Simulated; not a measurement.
# In2SbAs: further runs on a relaxed guess, part 2 of 3

The task, for In2SbAs: see whether it has a gap, which orbitals make up the states near it and how charge is shared, tighten the relaxation and test it by its phonons.

DFT PBE, scalar-relativistic, plane waves, PAW. Earlier steps stand in the parts before.

## Step 3: Tight relaxation for the response runs, on the response runs' mesh and smearing

input.yaml reads:

```yaml
crystal:
  lattice:
    - [4.5326092, 0.0, 0.0]
    - [0.0, 4.5326092, 0.0]
    - [0.0, 0.0, 6.4173243]
  atoms:
    - { symbol: In, position: [0.5, 0.0, 0.766457] }
    - { symbol: In, position: [0.0, 0.5, 0.233543] }
    - { symbol: Sb, position: [0.0, 0.0, 0.5] }
    - { symbol: As, position: [0.5, 0.5, 0.0] }
basis:
  ecutwfc: 420
kpoints:
  mp_grid: { grid: [10, 10, 8] }
hamiltonian:
  xc: pbe
scf:
  occupations: { method: fermi_dirac, width: 0.15 }
output:
  forces: true
  stress: true
  eigenvalues: true
relax:
  adjacent_minimum: "off"
  f_tol: 0.001
  max_steps: 60
  cell: { stress_tol: 0.01 }
```

The run is started by

```
$ dft run input.yaml --threads 1 --pin off --max-ram 3072MiB --backend cpu --events-out ev --progress --plain --runs-dir out
```

The log of the run:

```text
Warning: RAYON_NUM_THREADS=1 ignored (pool sized by the plan → 1); use --threads N
band count auto-derived: 35 (N_el = 56.0; filled up to band 28; 34 by the electrons, moments and atoms)
Engine: dft, aarch64-unknown-linux-gnu
Pseudopotentials: kind: paw
Pseudopotential: In, paw, valence charge 13, recommended cutoff 420 eV (normal), In.paw
Pseudopotential: Sb, paw, valence charge 15, recommended cutoff 420 eV (normal), Sb.paw
Pseudopotential: As, paw, valence charge 15, recommended cutoff 420 eV (normal), As.paw
Functional definition: PBE
  parameter kappa = 0.804
  parameter beta = 0.06672455060314922
  exchange = pbe_x(kappa = kappa, mu = beta*pi^2/3)
  correlation = pbe_c(beta = beta)
Crystal: 4 atoms, lattice volume = 131.841 Å³
Basis set: ecut = 420 eV, 2541 PW (Γ), exchange–correlation on 64×64×90 points (8 copies of the dense FFT grid, shifted against one another)
Bands: 35, of which v1, the nominal top of the filled ones, is band 28 counted from 1 (27 counted from 0)
Symmetry: 8 space group operations
Space group: P-4m2 (ITA 115), of the structure as read, at distance tolerance 5.1e-5 Å
k-points: 105 of 800 (time reversal used)
Non-local potential: In, projectors of the file, l = 0: 2, l = 1: 2, l = 2: 2, l = 3: 2
Non-local potential: Sb, projectors of the file, l = 0: 2, l = 1: 2, l = 2: 2, l = 3: 2
Non-local potential: As, projectors of the file, l = 0: 2, l = 1: 2, l = 2: 3, l = 3: 1
PAW form: soft (Blöchl's): semilocal exchange-correlation on the pseudo side does not see the compensation charge
PAW one-centre angular grid: In, 590 points (default); XC on 64 Gauss nodes
PAW one-centre angular grid: Sb, 590 points (default); XC on 64 Gauss nodes
PAW one-centre angular grid: As, 590 points (default); XC on 64 Gauss nodes
Initial density: superposition of atomic densities (neutral atoms: chi_scale 0, normalization atom), corrected by the library's trained network
Initial wavefunctions: pseudopotential atomic-orbital guess
Functional: x = pbe(κ = 0.804, μ = 0.2195149727645171), c = pbe(β = 0.06672455060314922)
SCF iter   1: F=—  HF=-22536.983342 eV  |F-HF|=—  |Δ(HF+E_count)|=         —  Δρ=2.25e-3  dr2=1.54e-2  ethr=1.77e-3  ⟨swp⟩=6.8  Hψ=15391  notcnv=0
preconditioner: auto → Kerker (q_TF=auto, 2.365 Å⁻¹)  [metal: Δε(μ)=0.271 eV  Ē_g=13.756 eV  σ=0.150 eV  W_gap=0.38  n_scr=28 (ndim 8)  ℏωp=19.4 eV  f_vac=0.124  D(μ)=0.20/eV (n_scr^D=0)]
SCF iter   2: F=—  HF=-22536.977337 eV  |F-HF|=—  |Δ(HF+E_count)|=   6.01e-3  Δρ=1.40e-3  dr2=5.95e-3  ethr=2.75e-5  ⟨swp⟩=2.0  Hψ=5576  notcnv=0
SCF iter   3: F=—  HF=-22536.976373 eV  |F-HF|=—  |Δ(HF+E_count)|=   9.65e-4  Δρ=6.66e-4  dr2=9.57e-4  ethr=1.06e-5  ⟨swp⟩=2.9  Hψ=5534  notcnv=0
SCF iter   4: F=—  HF=-22536.976380 eV  |F-HF|=—  |Δ(HF+E_count)|=   7.02e-6  Δρ=3.47e-4  dr2=2.69e-4  ethr=1.71e-6  ⟨swp⟩=2.5  Hψ=4962  notcnv=0
SCF iter   5: F=—  HF=-22536.976534 eV  |F-HF|=—  |Δ(HF+E_count)|=   1.54e-4  Δρ=1.44e-4  dr2=4.76e-5  ethr=4.81e-7  ⟨swp⟩=2.0  Hψ=5590  notcnv=0
SCF iter   6: F=—  HF=-22536.976580 eV  |F-HF|=—  |Δ(HF+E_count)|=   4.61e-5  Δρ=9.24e-5  dr2=1.02e-5  ethr=8.49e-8  ⟨swp⟩=2.0  Hψ=6645  notcnv=0
SCF iter   7: F=—  HF=-22536.976579 eV  |F-HF|=—  |Δ(HF+E_count)|=   1.19e-6  Δρ=1.82e-5  dr2=1.11e-6  ethr=1.82e-8  ⟨swp⟩=2.0  Hψ=6636  notcnv=0
SCF iter   8: F=—  HF=-22536.976580 eV  |F-HF|=—  |Δ(HF+E_count)|=   1.14e-6  Δρ=8.69e-6  dr2=3.55e-7  ethr=1.98e-9  ⟨swp⟩=3.0  Hψ=6751  notcnv=0
SCF iter   9: F=-22536.976580 eV  HF=-22536.976580 eV  |F-HF|=9.63e-9  |Δ(HF+E_count)|=   2.26e-7  Δρ=3.91e-6  dr2=7.16e-8  ethr=1.79e-10  ⟨swp⟩=3.2  Hψ=13724  notcnv=0
SCF 1 converged in 9 iterations: F = -22536.976580 eV  dr2 = 7.16e-8
relax step   1: F+E_penalty+E_count = -22536.97657993 eV  Δ(F+E_penalty+E_count) = +0.000e0 eV  max|allowed force component| = 1.035e-2 eV/Å  Δτ_max = 0.0000 Å  P = +0.054 GPa  Ω = 131.841 Å³  (9 SCF iters, dr2 threshold 1.00e-7 eV, accepted)
Crystal: 4 atoms, lattice volume = 132.108 Å³
Basis set: ecut = 420 eV, 2557 PW (Γ), exchange–correlation on 64×64×90 points (8 copies of the dense FFT grid, shifted against one another)
Initial density: handed on by an earlier stage of this run
Initial wavefunctions: those handed on with the density
iter 1 solved again at ethr=5.13e-8 eV; its pass at ethr=3.10e-3 eV (dr2=2.87e-5 eV) is discarded
SCF iter   1: F=—  HF=-22536.976502 eV  |F-HF|=—  |Δ(HF+E_count)|=         —  Δρ=1.74e-4  dr2=2.07e-5  ethr=5.13e-8  ⟨swp⟩=3.0  Hψ=17881  notcnv=0
preconditioner: auto → Kerker (q_TF=auto, 2.365 Å⁻¹)  [metal: Δε(μ)=0.255 eV  Ē_g=13.731 eV  σ=0.150 eV  W_gap=0.36  n_scr=28 (ndim 8)  ℏωp=19.4 eV  f_vac=0.115  D(μ)=0.20/eV (n_scr^D=0)]
SCF iter   2: F=—  HF=-22536.976514 eV  |F-HF|=—  |Δ(HF+E_count)|=   1.21e-5  Δρ=8.64e-5  dr2=7.02e-6  ethr=3.70e-8  ⟨swp⟩=2.0  Hψ=4609  notcnv=0
SCF iter   3: F=—  HF=-22536.976516 eV  |F-HF|=—  |Δ(HF+E_count)|=   2.28e-6  Δρ=2.04e-5  dr2=1.56e-6  ethr=1.25e-8  ⟨swp⟩=2.0  Hψ=4544  notcnv=0
SCF iter   4: F=—  HF=-22536.976517 eV  |F-HF|=—  |Δ(HF+E_count)|=   1.30e-7  Δρ=7.35e-6  dr2=2.71e-7  ethr=2.79e-9  ⟨swp⟩=2.0  Hψ=4274  notcnv=0
SCF iter   5: F=—  HF=-22536.976517 eV  |F-HF|=—  |Δ(HF+E_count)|=   8.59e-8  Δρ=4.44e-6  dr2=8.95e-8  ethr=4.85e-10  ⟨swp⟩=2.0  Hψ=6620  notcnv=0
SCF iter   6: F=—  HF=-22536.976517 eV  |F-HF|=—  |Δ(HF+E_count)|=   3.06e-9  Δρ=2.18e-6  dr2=1.76e-8  ethr=1.60e-10  ⟨swp⟩=2.0  Hψ=6629  notcnv=0
SCF iter   7: F=-22536.976517 eV  HF=-22536.976517 eV  |F-HF|=1.78e-9  |Δ(HF+E_count)|=   1.19e-8  Δρ=8.84e-7  dr2=3.38e-9  ethr=1.70e-11  ⟨swp⟩=4.5  Hψ=11512  notcnv=0
SCF 2 converged in 7 iterations: F = -22536.976517 eV  dr2 = 3.38e-9
relax step   2: F+E_penalty+E_count = -22536.97651670 eV  Δ(F+E_penalty+E_count) = +6.322e-5 eV  max|allowed force component| = 1.979e-2 eV/Å  Δτ_max = 0.0032 Å  P = -0.033 GPa  Ω = 132.108 Å³  energy of the carried Pulay correction = -5.116e-5 eV  (7 SCF iters, dr2 threshold 9.53e-9 eV, rejected (line search))
Crystal: 4 atoms, lattice volume = 131.971 Å³
iter 1 solved again at ethr=2.33e-8 eV; its pass at ethr=3.10e-3 eV (dr2=1.30e-5 eV) is discarded
SCF iter   1: F=—  HF=-22536.976576 eV  |F-HF|=—  |Δ(HF+E_count)|=         —  Δρ=1.26e-4  dr2=1.05e-5  ethr=2.33e-8  ⟨swp⟩=3.0  Hψ=17860  notcnv=0
preconditioner: auto → Kerker (q_TF=auto, 2.365 Å⁻¹)  [metal: Δε(μ)=0.256 eV  Ē_g=13.735 eV  σ=0.150 eV  W_gap=0.36  n_scr=28 (ndim 8)  ℏωp=19.4 eV  f_vac=0.114  D(μ)=0.19/eV (n_scr^D=0)]
SCF iter   2: F=—  HF=-22536.976589 eV  |F-HF|=—  |Δ(HF+E_count)|=   1.35e-5  Δρ=6.20e-5  dr2=3.68e-6  ethr=1.88e-8  ⟨swp⟩=2.0  Hψ=4617  notcnv=0
SCF iter   3: F=—  HF=-22536.976593 eV  |F-HF|=—  |Δ(HF+E_count)|=   3.58e-6  Δρ=1.48e-5  dr2=9.65e-7  ethr=6.57e-9  ⟨swp⟩=2.0  Hψ=4540  notcnv=0
SCF iter   4: F=—  HF=-22536.976593 eV  |F-HF|=—  |Δ(HF+E_count)|=   6.24e-9  Δρ=5.30e-6  dr2=1.63e-7  ethr=1.72e-9  ⟨swp⟩=2.0  Hψ=4112  notcnv=0
SCF iter   5: F=—  HF=-22536.976593 eV  |F-HF|=—  |Δ(HF+E_count)|=   3.57e-8  Δρ=2.70e-6  dr2=2.98e-8  ethr=2.91e-10  ⟨swp⟩=2.0  Hψ=6619  notcnv=0
SCF iter   6: F=—  HF=-22536.976593 eV  |F-HF|=—  |Δ(HF+E_count)|=   3.87e-9  Δρ=1.36e-6  dr2=7.86e-9  ethr=5.33e-11  ⟨swp⟩=2.0  Hψ=6615  notcnv=0
SCF iter   7: F=—  HF=-22536.976593 eV  |F-HF|=—  |Δ(HF+E_count)|=   2.66e-9  Δρ=7.00e-7  dr2=2.07e-9  ethr=1.40e-11  ⟨swp⟩=2.0  Hψ=6636  notcnv=0
SCF iter   8: F=—  HF=-22536.976593 eV  |F-HF|=—  |Δ(HF+E_count)|=   1.58e-9  Δρ=3.37e-7  dr2=4.08e-10  ethr=3.70e-12  ⟨swp⟩=2.0  Hψ=4504  notcnv=0
SCF iter   9: F=—  HF=-22536.976593 eV  |F-HF|=—  |Δ(HF+E_count)|=  2.95e-10  Δρ=1.32e-7  dr2=3.97e-11  ethr=1.00e-12  ⟨swp⟩=2.4  Hψ=5444  notcnv=0
SCF iter  10: F=—  HF=-22536.976593 eV  |F-HF|=—  |Δ(HF+E_count)|=  5.46e-11  Δρ=4.02e-8  dr2=4.46e-12  ethr=1.00e-12  ⟨swp⟩=1.6  Hψ=3748  notcnv=0
SCF iter  11: F=-22536.976593 eV  HF=-22536.976593 eV  |F-HF|=3.64e-12  |Δ(HF+E_count)|=  1.09e-11  Δρ=1.37e-8  dr2=5.49e-13  ethr=1.00e-12  ⟨swp⟩=5.4  Hψ=14458  notcnv=0
SCF 3 converged in 11 iterations: F = -22536.976593 eV  dr2 = 5.49e-13
relax step   3: F+E_penalty+E_count = -22536.97659275 eV  Δ(F+E_penalty+E_count) = -1.282e-5 eV  max|allowed force component| = 2.653e-3 eV/Å  Δτ_max = 0.0008 Å  P = +0.012 GPa  Ω = 131.971 Å³  energy of the carried Pulay correction = -2.494e-5 eV  (11 SCF iters, accepted)
Crystal: 4 atoms, lattice volume = 132.007 Å³
iter 1 solved again at ethr=8.16e-10 eV; its pass at ethr=3.10e-3 eV (dr2=4.57e-7 eV) is discarded
SCF iter   1: F=—  HF=-22536.976571 eV  |F-HF|=—  |Δ(HF+E_count)|=         —  Δρ=1.80e-5  dr2=2.61e-7  ethr=8.16e-10  ⟨swp⟩=3.0  Hψ=18427  notcnv=0
preconditioner: auto → Kerker (q_TF=auto, 2.365 Å⁻¹)  [metal: Δε(μ)=0.256 eV  Ē_g=13.734 eV  σ=0.150 eV  W_gap=0.36  n_scr=28 (ndim 8)  ℏωp=19.4 eV  f_vac=0.114  D(μ)=0.20/eV (n_scr^D=0)]
SCF iter   2: F=—  HF=-22536.976588 eV  |F-HF|=—  |Δ(HF+E_count)|=   1.69e-5  Δρ=9.49e-6  dr2=1.03e-7  ethr=4.66e-10  ⟨swp⟩=2.1  Hψ=4507  notcnv=0
SCF iter   3: F=—  HF=-22536.976588 eV  |F-HF|=—  |Δ(HF+E_count)|=   1.41e-9  Δρ=2.33e-6  dr2=2.04e-8  ethr=1.83e-10  ⟨swp⟩=2.0  Hψ=5567  notcnv=0
SCF iter   4: F=—  HF=-22536.976588 eV  |F-HF|=—  |Δ(HF+E_count)|=   4.43e-9  Δρ=9.00e-7  dr2=3.64e-9  ethr=3.64e-11  ⟨swp⟩=2.0  Hψ=4315  notcnv=0
SCF iter   5: F=—  HF=-22536.976588 eV  |F-HF|=—  |Δ(HF+E_count)|=   1.84e-9  Δρ=5.10e-7  dr2=1.08e-9  ethr=6.51e-12  ⟨swp⟩=2.0  Hψ=6633  notcnv=0
SCF iter   6: F=-22536.976588 eV  HF=-22536.976588 eV  |F-HF|=1.09e-10  |Δ(HF+E_count)|=  1.56e-10  Δρ=2.40e-7  dr2=2.01e-10  ethr=1.25e-12  ⟨swp⟩=4.4  Hψ=12931  notcnv=0
SCF 4 converged in 6 iterations: F = -22536.976588 eV  dr2 = 2.01e-10
relax step   4: F+E_penalty+E_count = -22536.97658833 eV  Δ(F+E_penalty+E_count) = +4.422e-6 eV  max|allowed force component| = 3.272e-4 eV/Å  Δτ_max = 0.0003 Å  P = +0.001 GPa  Ω = 132.007 Å³  energy of the carried Pulay correction = -3.188e-5 eV  (6 SCF iters, dr2 threshold 6.98e-10 eV, accepted)
Initial wavefunctions: pseudopotential atomic-orbital guess (no wavefunctions were taken with the density)
iter 1 solved again at ethr=5.31e-7 eV; its pass at ethr=3.10e-3 eV (dr2=2.97e-4 eV) is discarded
SCF iter   1: F=—  HF=-22536.976604 eV  |F-HF|=—  |Δ(HF+E_count)|=         —  Δρ=4.70e-6  dr2=1.13e-8  ethr=5.31e-7  ⟨swp⟩=3.0  Hψ=24572  notcnv=0
eigensolver tolerance schedule: the retry pair's looser diagonalisation over-reported the residual by 26323.31 of it (diagonalisation noise at an unbounded share of the residual, at the tolerance the schedule requests for it); recorded, not acted on — ethr = c·dr2/N_el stays at c = 1.0e-1
SCF iter   2: F=—  HF=-22536.976619 eV  |F-HF|=—  |Δ(HF+E_count)|=   1.54e-5  Δρ=2.01e-6  dr2=1.89e-9  ethr=2.02e-11  ⟨swp⟩=3.5  Hψ=9221  notcnv=0
SCF iter   3: F=—  HF=-22536.976619 eV  |F-HF|=—  |Δ(HF+E_count)|=   7.69e-8  Δρ=1.35e-6  dr2=9.14e-10  ethr=3.37e-12  ⟨swp⟩=1.0  Hψ=3675  notcnv=0
SCF iter   4: F=—  HF=-22536.976619 eV  |F-HF|=—  |Δ(HF+E_count)|=   6.06e-8  Δρ=1.27e-7  dr2=5.59e-11  ethr=1.63e-12  ⟨swp⟩=2.0  Hψ=4412  notcnv=0
SCF iter   5: F=—  HF=-22536.976619 eV  |F-HF|=—  |Δ(HF+E_count)|=  1.09e-10  Δρ=8.89e-8  dr2=3.73e-11  ethr=1.00e-12  ⟨swp⟩=1.0  Hψ=3675  notcnv=0
SCF iter   6: F=—  HF=-22536.976619 eV  |F-HF|=—  |Δ(HF+E_count)|=  6.91e-11  Δρ=4.51e-8  dr2=1.39e-11  ethr=1.00e-12  ⟨swp⟩=1.0  Hψ=3675  notcnv=0
SCF iter   7: F=-22536.976619 eV  HF=-22536.976619 eV  |F-HF|=1.46e-11  |Δ(HF+E_count)|=  3.64e-12  Δρ=1.48e-8  dr2=4.64e-13  ethr=1.00e-12  ⟨swp⟩=5.0  Hψ=16067  notcnv=0
SCF 5 converged in 7 iterations: F = -22536.976619 eV  dr2 = 4.64e-13
relax step   5: F+E_penalty+E_count = -22536.97661928 eV  Δ(F+E_penalty+E_count) = -3.095e-5 eV  max|allowed force component| = 3.323e-4 eV/Å  Δτ_max = 0.0000 Å  P = +0.001 GPa  Ω = 132.007 Å³  stress off target by 1.39e-3 GPa  SCF on the basis re-selected at this cell (its energy is not comparable with the rows above)  (7 SCF iters)
basis re-selected at this cell: Δ(F+E_penalty+E_count) = -3.095e-5 eV, ΔP = -0.000 GPa vs the last step (what re-selecting the basis moved, of the pressure what is left beyond the Pulay correction that the steps carried, after the strain that the cell walked since its last selection, with what the two solves' SCF thresholds leave and, on support functions, any second-order correction that the steps lacked; it is no measure of the basis error at this ecutwfc). This SCF's stress stands 1.39e-3 GPa from its target on what of the cell is left free (relax.cell.stress_tol is 1.00e-2 GPa) and its largest allowed force component is 3.32e-4 eV/Å (relax.f_tol is 1.00e-3 eV/Å): within both
SCF converged after 7 iterations
Free energy (F): -22536.976619 eV
Harris-Foulkes:  -22536.976619 eV  (|F-HF|=1.46e-11)
Internal energy: -22536.957574 eV  (E = F + TS)
E sigma→0 (E₀):  -22536.967097 eV
Entropy (-TS):   -0.019045 eV (-4.761 meV/atom)
Fermi energy:    6.986592 eV
--- Per-component energies (eV) ---
  E_band       = -615.486042
  E_kinetic    = 794.212558
  E_local      = -6683.476659  (includes V_loc(G=0)·N_el)
  E_nonlocal   = 426.360639
  E_hartree    = 3045.587859
  E_xc         = -646.822121
  E_vxc        = -372.183408  (∫ρ·V_xc dr)
  E_paw        = -14721.658413  (= ΣΔE_a)
  E_vpaw       = -871.574958  (= ΣTr[D̂ρ^β])
  E_aug_tail   = 0.000058  (compensation charges beyond the density's cutoff)
  E_ewald      = -4751.161495
  E_smearing   = -0.019045  (= −TS)
  E_closure    = 0.000000  (closes the sum)
  Σ components = -22536.976619   (vs F -22536.976619, Δ=0.00e0)
--- Forces (eV/Å), atoms counted from 1 ---
  atom   1  In     0.00000000     0.00000000    -0.00033226
  atom   2  In     0.00000000     0.00000000     0.00033226
  atom   3  Sb    -0.00000000    -0.00000000    -0.00000000
  atom   4  As    -0.00000000    -0.00000000     0.00000000
  max |Σ_I F_I| component: 4.16e-17 eV/Å
--- Stress (GPa, compression-positive) ---
        0.000074       0.000000       0.000000
        0.000000       0.000074       0.000000
        0.000000       0.000000       0.001391
  P = ⅓ Tr σ = 0.0005 GPa (0.005 kbar)
--- Band table (eV; the first three rows and the last of 105) ---
  k-point 0: bands = ["-28.3966", "-28.3908", "-28.3860", "-28.3860", "-28.3783", "-21.5774", "-21.5774", "-21.5686", "-21.5669", "-21.5538", "-7.7486", "-7.6524", "-7.6524", "-7.6490", "-7.6028", "-7.6028", "-7.5919", "-7.5720", "-7.5696", "-7.5574", "-4.3094", "-2.2672", "1.1533", "4.6108", "4.6108", "6.0399", "6.7086", "6.7797", "6.7797", "8.3699", "8.4064", "10.1337", "10.1337", "10.1436", "13.0374"]
  k-point 1: bands = ["-28.3966", "-28.3908", "-28.3860", "-28.3860", "-28.3783", "-21.5774", "-21.5774", "-21.5686", "-21.5669", "-21.5538", "-7.7459", "-7.6525", "-7.6507", "-7.6507", "-7.6045", "-7.6045", "-7.5913", "-7.5725", "-7.5693", "-7.5576", "-4.2766", "-2.3617", "1.3142", "4.6582", "4.6582", "5.4690", "6.6452", "6.6452", "7.2472", "8.3391", "8.5624", "9.9741", "10.3274", "10.3274", "13.3303"]
  k-point 2: bands = ["-28.3966", "-28.3908", "-28.3860", "-28.3860", "-28.3783", "-21.5774", "-21.5774", "-21.5686", "-21.5669", "-21.5538", "-7.7382", "-7.6617", "-7.6463", "-7.6463", "-7.6093", "-7.6093", "-7.5896", "-7.5739", "-7.5686", "-7.5583", "-4.1871", "-2.5847", "1.7409", "4.6698", "4.7941", "4.7941", "6.3263", "6.3263", "7.8707", "8.4948", "8.7839", "9.6495", "10.8258", "10.8258", "13.7300"]
  k-point 104: bands = ["-28.3963", "-28.3909", "-28.3861", "-28.3861", "-28.3782", "-21.5780", "-21.5780", "-21.5652", "-21.5651", "-21.5548", "-7.7529", "-7.7121", "-7.6386", "-7.6081", "-7.6081", "-7.6037", "-7.5776", "-7.5776", "-7.5668", "-7.5668", "-3.1430", "-1.6406", "1.2459", "1.2459", "4.1084", "4.1084", "4.2149", "4.2271", "10.2134", "10.2134", "10.6909", "10.9706", "11.0318", "11.2345", "12.2397"]
--- Relaxed structure (4 steps of the walk, 3 accepted, 1 SCFs on fresh bases) ---
  F+E_penalty+E_count = -22536.97661928 eV   max|allowed force component| = 3.323e-4 eV/Å   (the final SCF, on the basis selected at the relaxed cell)
  cell:  # Å, volume = 132.0075 Å³
    - [4.53409505981827, 0.0, -2.7871389075337797e-33]
    - [0.0, 4.53409505981827, 0.0]
    - [-3.946065819835511e-33, 0.0, 6.4212155177278865]
  atoms:
    - { symbol: In, position: [0.5, 0.0, 0.7666260037906896] }
    - { symbol: In, position: [3.452356050935586e-35, 0.5, 0.2333739962093102] }
    - { symbol: Sb, position: [5.4440999264753425e-34, 0.0, 0.49999999999999994] }
    - { symbol: As, position: [0.5, 0.5, 0.0] }
```

Run time: 3.8 min. Hardware: 1 thread of Arm Neoverse V2, shared host; peak memory 0.64 GiB.

The steps of the relaxation:

```
step  E - E(step 1) (eV/cell)  largest force component (eV/Å)  pressure (GPa)  volume (Å³)
   1                   0.0000                          0.0103            0.05       131.84
   2                   0.0001                          0.0198           -0.03       132.11
   3                   0.0000                          0.0027            0.01       131.97
   4                   0.0000                          0.0003            0.00       132.01
   5                   0.0000                          0.0003            0.00       132.01
```

Step 1 is the start. Step 5 repeats the geometry before it on a plane-wave basis chosen anew for that cell, so its energy need not be comparable with the rows above. Step 2 was tried and not accepted.

|  | before | after | change |
| --- | --- | --- | --- |
| a (Å) | 4.533 | 4.534 | 0.0 % |
| b (Å) | 4.533 | 4.534 | 0.0 % |
| c (Å) | 6.417 | 6.421 | +0.1 % |
| volume (Å³/atom) | 32.96 | 33.00 | +0.1 % |
| shortest distance (Å) | 2.717 | 2.718 | 0.0 % |
| space group (0.01 Å) | P-4m2 | P-4m2 | same |

Forces and stress were held to the start's 8 operations: a distortion of lower symmetry was not tested.

(Continued in part 3 of 3.)
